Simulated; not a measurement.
Debugging energies of removing a hydrogen of C₂H₅BrGe, SMILES C[CH2][Ge][Br] (the Python package of the program (0.2.0)).

The cells in order, each with its output:

```python
import dft as az
```

```python
def energy_of(molecule, charge=0, unpaired=0):
    calc = molecule.calculation().basis(gaussian="def2-SVPD").functional("R2SCAN0")
    if charge:
        calc = calc.charge(charge)
    if unpaired:
        calc = calc.spin("collinear", total=unpaired)
    return calc.run(threads=1).report["free_energy_ev"]

def without(molecule, index):
    rest = az.Crystal.molecule()
    for i, site in enumerate(molecule.cartesian_sites):
        if i != index:
            rest = rest.atom(site.symbol, site.position_ang)
    return rest
```

```python
geometry_ang = [
    ("C", [-0.2853, 0.88, 0.1463]),
    ("C", [0.3096, -0.3662, 0.6207]),
    ("Ge", [1.1728, -1.2794, -0.8637]),
    ("Br", [-0.2888, -1.9052, -2.4525]),
    ("H", [-1.0978, 0.6949, -0.6557]),
    ("H", [-0.8267, 1.4545, 0.9852]),
    ("H", [0.462, 1.6042, -0.2904]),
    ("H", [1.1005, -0.1129, 1.401]),
    ("H", [-0.2853, 0.88, 0.1463]),
]
c2h5brge = az.Crystal.molecule()
for symbol, xyz in geometry_ang:
    c2h5brge = c2h5brge.atom(symbol, xyz)

whole = energy_of(c2h5brge, 0)
hydrogen = energy_of(az.Crystal.molecule().atom("H", (0, 0, 0)), 0, 1)
print(f"E(molecule) = {whole:.5f} eV, E(H) = {hydrogen:.5f} eV")
for index in [6, 8]:
    radical = energy_of(without(c2h5brge, index), 0, 1)
    print(f"H{index}: homolysis {23.060548 * (radical + hydrogen - whole):.1f} kcal/mol")
    anion = energy_of(without(c2h5brge, index), -1)
    print(f"H{index}: loss of a proton {23.060548 * (anion - whole):.1f} kcal/mol")
```

    Traceback (most recent call last):
      File "<cell 3>", line 16, in <module>
        whole = energy_of(c2h5brge, 0)
      File "<cell 2>", line 7, in energy_of
        return calc.run(threads=1).report["free_energy_ev"]
               ~~~~~~~~^^^^^^^^^^^
      ...
    dft.GaussianBasisError: two nuclei lie on one point

Why does it end like this?

The change:

```diff
--- before
+++ after
@@
     ("H", [1.1005, -0.1129, 1.401]),
-    ("H", [-0.2853, 0.88, 0.1463]),
+    ("H", [-0.4578, -1.0163, 1.0918]),
 ]
```

The cells in order, each with its output:

(earlier cells as before)

**Cell 3**
```python
geometry_ang = [
    ("C", [-0.2853, 0.88, 0.1463]),
    ("C", [0.3096, -0.3662, 0.6207]),
    ("Ge", [1.1728, -1.2794, -0.8637]),
    ("Br", [-0.2888, -1.9052, -2.4525]),
    ("H", [-1.0978, 0.6949, -0.6557]),
    ("H", [-0.8267, 1.4545, 0.9852]),
    ("H", [0.462, 1.6042, -0.2904]),
    ("H", [1.1005, -0.1129, 1.401]),
    ("H", [-0.4578, -1.0163, 1.0918]),
]
c2h5brge = az.Crystal.molecule()
for symbol, xyz in geometry_ang:
    c2h5brge = c2h5brge.atom(symbol, xyz)

whole = energy_of(c2h5brge, 0)
hydrogen = energy_of(az.Crystal.molecule().atom("H", (0, 0, 0)), 0, 1)
print(f"E(molecule) = {whole:.5f} eV, E(H) = {hydrogen:.5f} eV")
for index in [6, 8]:
    radical = energy_of(without(c2h5brge, index), 0, 1)
    print(f"H{index}: homolysis {23.060548 * (radical + hydrogen - whole):.1f} kcal/mol")
    anion = energy_of(without(c2h5brge, index), -1)
    print(f"H{index}: loss of a proton {23.060548 * (anion - whole):.1f} kcal/mol")
```
Output:
```text
E(molecule) = -128700.89419 eV, E(H) = -13.58464 eV
H6: homolysis 108.5 kcal/mol
H6: loss of a proton 405.9 kcal/mol
H8: homolysis 99.1 kcal/mol
H8: loss of a proton 380.4 kcal/mol
```

What to keep in mind:
- Total energies depend on the basis set; only differences at equal settings carry meaning.
- The geometry is a force-field or estimated start, not a minimum of this method, and the basis set is short of its limit. All parts are taken at fixed geometry, without zero-point energy.
- The expectation value of S² is noticeably off S(S+1) in at least one run, so that state is spin-contaminated.
- The spin-orbit lowering of heavy atoms is left out.
- Finished in 110 s on 1 thread of Intel(R) Xeon(R) Platinum 8375C CPU @ 2.90GHz (Ice Lake) (shared host), peak memory 0.73 GiB.

(Lines on the test bed's own set-up are left out of the output.)
